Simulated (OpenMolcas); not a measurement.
# UB97-D (no dispersion term)/def2-SVP (RICD fitting, core potential, PCM carbontetrachloride) run of SnH3S (SMILES [SH][SnH2]), part 2 of 2

OpenMolcas 26.06.

## (3) The singlet cation

struct.xyz reads:

```xyz
5

S      0.901560    -0.782520     1.052160
Sn     0.130900     0.274280    -1.042500
H     -0.018410    -1.736480     1.094730
H     -1.629180     0.302050    -0.565480
H      0.615130     1.942670    -0.538910
```

run.inp reads:

```
* H3SSn Kohn-Sham DFT

&gateway
 coord = struct.xyz
 basis = def2-SVP
 group = NoSym
 ricd
 acd
 rf-input
 PCM-Model
 Solvent=carbontetrachloride
 End of RF-Input

&seward

&scf
 charge = 1
 ksdft = GGA_XC_B97_D
 prorbitals = 1

&alaska
```

Launch:

```
$ export MOLCAS_MEM=1860
$ pymolcas run.inp > run.log
```

Standard output:

```text
--- Start Module: gateway ---

                                              &GATEWAY

                       available to each process: 1.9 GB of memory, 1 thread

++    Symmetry information:
      ---------------------

                    Character Table for C1

                             E
                    a        1  x, y, xy, Rz, z, xz, Ry, yz, Rx, I
--

++    Basis set information:
      ----------------------

      Basis set label: S.DEF2-SVP.........

      Electronic valence basis set:
      ------------------
      Associated Effective Charge  16.000000 au
      Associated Actual Charge     16.000000 au
      Nuclear Model: Point charge

      Shell  nPrim  nBasis  Cartesian Spherical Contaminant
         s      10       4        X
         p       7       3        X
         d       1       1                 X

      Basis set label: SN.DEF2-SVP....ECP.....

      Electronic valence basis set:
      ------------------
      Associated Effective Charge  22.000000 au
      Associated Actual Charge     50.000000 au
      Nuclear Model: Point charge

      Shell  nPrim  nBasis  Cartesian Spherical Contaminant
         s      10       4        X
         p       7       4        X
         d       6       2                 X

      Pseudo Potential specification:
      =======================================

      Number of Core Electrons:  28

      Potential  nTerms
           H       2
         s-H       4
         p-H       6
         d-H       6

      Effective Core Potential specification:
      =======================================

      Basis set label: H.DEF2-SVP.........

      Electronic valence basis set:
      ------------------
      Associated Effective Charge   1.000000 au
      Associated Actual Charge      1.000000 au
      Nuclear Model: Point charge

      Shell  nPrim  nBasis  Cartesian Spherical Contaminant
         s       4       2        X
         p       1       1        X
--

++    Molecular structure info:
      -------------------------

                    ************************************************
                    **** Cartesian Coordinates / bohr, angstrom ****
                    ************************************************

     Center  Label                x              y              z                     x              y              z
        1      S1               1.703701      -1.478748       1.988294              0.901560      -0.782520       1.052160
        2      SN2              0.247365       0.518314      -1.970039              0.130900       0.274280      -1.042500
        3      H3              -0.034790      -3.281472       2.068740             -0.018410      -1.736480       1.094730
        4      H4              -3.078704       0.570792      -1.068602             -1.629180       0.302050      -0.565480
        5      H5               1.162427       3.671114      -1.018392              0.615130       1.942670      -0.538910

                    ***************************************
                    *    InterNuclear Distances / bohr    *
                    ***************************************

               1 S1            2 SN2           3 H3            4 H4            5 H5
    1 S1       0.000000
    2 SN2      4.666646        0.000000
    3 H3       2.505720        5.552452        0.000000
    4 H4       6.034620        3.446459        5.826514        0.000000
    5 H5       5.987840        3.418058        7.700790        5.253733        0.000000

                    *******************************************
                    *    InterNuclear Distances / angstrom    *
                    *******************************************

               1 S1            2 SN2           3 H3            4 H4            5 H5
    1 S1       0.000000
    2 SN2      2.469482        0.000000
    3 H3       1.325970        2.938231        0.000000
    4 H4       3.193383        1.823788        3.083258        0.000000
    5 H5       3.168628        1.808758        4.075082        2.780156        0.000000
--

            Nuclear Potential Energy            104.41156074 au

--- Stop Module: gateway /rc=_RC_ALL_IS_WELL_ ---

--- Start Module: seward ---

                                              &SEWARD

                       available to each process: 1.9 GB of memory, 1 thread

               SEWARD will generate:
                  Multipole Moment integrals up to order  2
                  Kinetic Energy integrals
                  Nuclear Attraction integrals (point charge)
                  One-Electron Hamiltonian integrals modified with ECP contributions
                  Velocity integrals
                  Reaction Field integrals (PCM)
                  Pseudo Potential integrals
                  Orbital angular momentum around (  0.5304   0.1022  -1.1147 )
                  Velocity quadrupole around (  0.5304   0.1022  -1.1147 )
                  RI decomposed two-electron repulsion integrals stored Cholesky style
                   - aCD auxiliary basis
                   - CD Threshold:   1.00E-04

                   Integrals are discarded if absolute value <: 1.00E-14
                   Integral cutoff threshold is set to       <: 1.00E-16

            Nuclear Potential Energy            104.41156074 au

      Basis set specifications :
      Symmetry species         a
      Basis functions           59

--- Stop Module: seward /rc=_RC_ALL_IS_WELL_ ---

--- Start Module: scf ---

                                                &SCF

                       available to each process: 1.9 GB of memory, 1 thread

[... 1 line left out ...]
 ###    WARNING:  Find_Functional: Dispersion corrections are                ###
[... 18 lines left out ...]
      Nuclear repulsion energy =  104.41156074
[... 73 lines left out ...]
++ Convergence information
                                   [...]      iterations: Energy and convergence statistics
[... 23 lines left out ...]
       Convergence after  20 Iterations
[... 3 lines left out ...]
 *                                             SCF/KS-DFT Program, Final results                                             *
 *                                                       Final Results                                                       *
[... 33 lines left out ...]
[... 58 lines of this table left out ...]
       59 H5     *pz        0.0011   -0.0009    0.0015    0.0007    0.0003    0.0025    0.0016    0.0046   -0.0012   -0.0038

          Orbital           21        22        23        24        25        26        27        28        29        30
          Energy           -0.3258   -0.1634   -0.1290   -0.1034   -0.0770    0.0734    0.0856    0.0951    0.0972    0.1247
          Occ. No.          0.0000    0.0000    0.0000    0.0000    0.0000    0.0000    0.0000    0.0000    0.0000    0.0000

[... 58 lines of this table left out ...]
       59 H5     *pz        0.0030    0.0118   -0.0050    0.0016    0.0068   -0.0165   -0.0074    0.0020   -0.0086    0.0389

          Orbital           31
          Energy            0.1515
          Occ. No.          0.0000

        1 S1     1s         0.0031
        2 S1     2s         0.0226
        3 S1     3s        -0.0885
        4 S1     *s         0.0732
        5 S1     2px       -0.0366
        6 S1     3px       -0.0850
        7 S1     *px       -0.0749
        8 S1     2py        0.0492
        9 S1     3py        0.1178
       10 S1     *py        0.0855
       11 S1     2pz        0.0351
       12 S1     3pz        0.0872
       13 S1     *pz        0.0411
       14 S1     *d2-       0.0916
       15 S1     *d1-       0.0783
       16 S1     *d0        0.1740
       17 S1     *d1+      -0.0926
       18 S1     *d2+       0.0276
       19 SN2    4s         0.0024
       20 SN2    5s         0.0034
       21 SN2    *s        -0.0152
       22 SN2    *s         0.0521
       23 SN2    4px        0.0227
       24 SN2    5px        0.0247
       25 SN2    *px       -0.1555
       26 SN2    *px        0.1260
       27 SN2    4py       -0.0225
       28 SN2    5py       -0.0245
       29 SN2    *py        0.1533
       30 SN2    *py       -0.1189
       31 SN2    4pz       -0.0143
       32 SN2    5pz       -0.0161
       33 SN2    *pz        0.0973
       34 SN2    *pz       -0.1032
       35 SN2    4d2-       0.2645
       36 SN2    *d2-      -0.6595
       37 SN2    4d1-       0.0602
       38 SN2    *d1-      -0.1452
       39 SN2    4d0        0.2573
       40 SN2    *d0       -0.6546
       41 SN2    4d1+      -0.0827
       42 SN2    *d1+       0.2038
       43 SN2    4d2+       0.0643
       44 SN2    *d2+      -0.1586
       45 H3     1s         0.0039
       46 H3     *s         0.0317
       47 H3     *px       -0.0110
       48 H3     *py        0.0032
       49 H3     *pz        0.0092
       50 H4     1s         0.0375
       51 H4     *s        -0.0889
       52 H4     *px        0.0009
       53 H4     *py        0.0311
       54 H4     *pz       -0.0221
       55 H5     1s         0.0277
       56 H5     *s        -0.0670
       57 H5     *px       -0.0271
       58 H5     *py        0.0080
       59 H5     *pz       -0.0160
--

++    Molecular charges:
      ------------------

      Mulliken charges per centre and basis function type
      ---------------------------------------------------

                S1      SN2     H3      H4      H5
      1s       1.9994  0.0000  0.7053  0.6263  0.6310
      2s       1.9851  0.0000  0.0000  0.0000  0.0000
      2px      1.9774  0.0000  0.0000  0.0000  0.0000
[... 30 lines of this table left out ...]
      N-E      0.0429  0.6473  0.1694  0.0693  0.0710

      Total electronic charge=   40.000000

      Total            charge=    1.000000
--

++    Molecular properties:
      ---------------------

      Charge (e):
                      =    1.0000
      Dipole Moment (debye):
      Origin of the operator (angstrom)=    0.2807    0.0541   -0.5899
                   X= -8.3275E-01               Y= -1.0373E+00               Z= -3.9171E-01           Total=  1.3867E+00
      Center of Charge (angstrom)
                     X=    0.10732462               Y=   -0.16185258               Z=   -0.67141127
      Quadrupole Moment (debye*angstrom):
      Origin of the operator (angstrom)=    0.2807    0.0541   -0.5899
                  XX= -3.4305E+01              XY=  6.0231E-01              XZ= -6.0076E-01              YY= -3.0369E+01
                  YZ= -3.6465E+00              ZZ= -2.8223E+01
      In traceless form (debye*angstrom)
                  XX= -5.0085E+00              XY=  9.0346E-01              XZ= -9.0113E-01              YY=  8.9509E-01
                  YZ= -5.4698E+00              ZZ=  4.1134E+00
--

--- Stop Module: scf /rc=_RC_ALL_IS_WELL_ ---
--- Module scf spent 4 seconds ---

--- Start Module: alaska ---

                                              &ALASKA

                       available to each process: 1.9 GB of memory, 1 thread

                     Threshold for contributions to the gradient: 1.000E-07

                    ********************************************
                    * Symmetry Adapted Cartesian Displacements *
                    ********************************************

           Irreducible representation : a
           Basis function(s) of irrep: x, y, xy, Rz, z, xz, Ry, yz, Rx, I

 Basis Label        Type   Center Phase
   1   S1           x         1     1
   2   S1           y         1     1
   3   S1           z         1     1
   4   SN2          x         2     1
   5   SN2          y         2     1
   6   SN2          z         2     1
   7   H3           x         3     1
   8   H3           y         3     1
   9   H3           z         3     1
  10   H4           x         4     1
  11   H4           y         4     1
  12   H4           z         4     1
  13   H5           x         5     1
  14   H5           y         5     1
  15   H5           z         5     1

                     No automatic utilization of translational and rotational invariance of the energy is employed.

 ###############################################################################
 ###    WARNING:  Find_Functional: Dispersion corrections are                ###
 ###    not implemented!                                                     ###
 ###############################################################################
          Functional=GGA_XC_B97_D

 DFT contribution computed for a moving grid.

 RI-ERI gradients!

 **************************************************
 *              Molecular gradients               *
 **************************************************

  Irreducible representation: a
 ------------------------------------------------------------------------------------------
                              X                       Y                       Z
 ------------------------------------------------------------------------------------------
  S1               -1.90821508963790E-02   -1.51479846830593E-02    1.18411641855438E-02
  SN2               1.88380742800809E-02   -2.15000064008595E-02   -4.17252811449274E-02
  H3                1.76820170590446E-02    1.75175264879712E-02   -1.07072260393692E-03
  H4               -8.11521118784420E-03    1.01392448443670E-02    1.60790971925595E-02
  H5               -8.13240523933079E-03    9.87987721048711E-03    1.42472919621424E-02
 ------------------------------------------------------------------------------------------

--- Stop Module: alaska /rc=_RC_ALL_IS_WELL_ ---

.##################.
.# Happy landing! #.
.##################.

    Timing: Wall=5.79 User=5.37 System=0.36
```

Run time: 6 s. Hardware: 1 thread of AMD EPYC 9R45 (Zen 5), shared host.

## (4) Results

The summary covers parts 1 to 2.

At UB97-D (no dispersion term)/def2-SVP (RICD fitting, core potential, PCM carbontetrachloride):

| quantity | value |
| --- | --- |
| doublet SnH3S: total energy | -614.56858 Eh |
| doublet SnH3S: dipole moment | 1.62 D |
| doublet SnH3S: HOMO energy (highest over α and β) | -5.46 eV |
| doublet SnH3S: LUMO energy (lowest over α and β) | -4.70 eV |
| doublet SnH3S: ⟨S²⟩ | 0.753 |
| doublet SnH3S: largest force on an atom | 1.104 eV/Å |
| singlet cation: total energy | -614.30612 Eh |
| singlet cation: HOMO energy | -10.13 eV |
| singlet cation: LUMO energy | -8.87 eV |
| singlet cation: HOMO–LUMO gap | 1.26 eV |
| singlet cation: largest force on an atom | 2.601 eV/Å |
| vertical ionisation energy (to the singlet cation) | 7.142 eV |

**Reading.** The vertical ionisation energy comes to 7.14 eV (165 kcal/mol). The largest force (doublet SnH3S) is 1.10 eV/Å: the shape isn't a stationary point for this species at this level. The continuum is in equilibrium with both charges, so this lies below a true vertical value in solution, where the slow polarisation stays frozen. Only the singlet of the ionised species was computed; a triplet could lie lower. Mulliken charges (doublet SnH3S) run from -0.21 on S1 to +0.30 on Sn2.
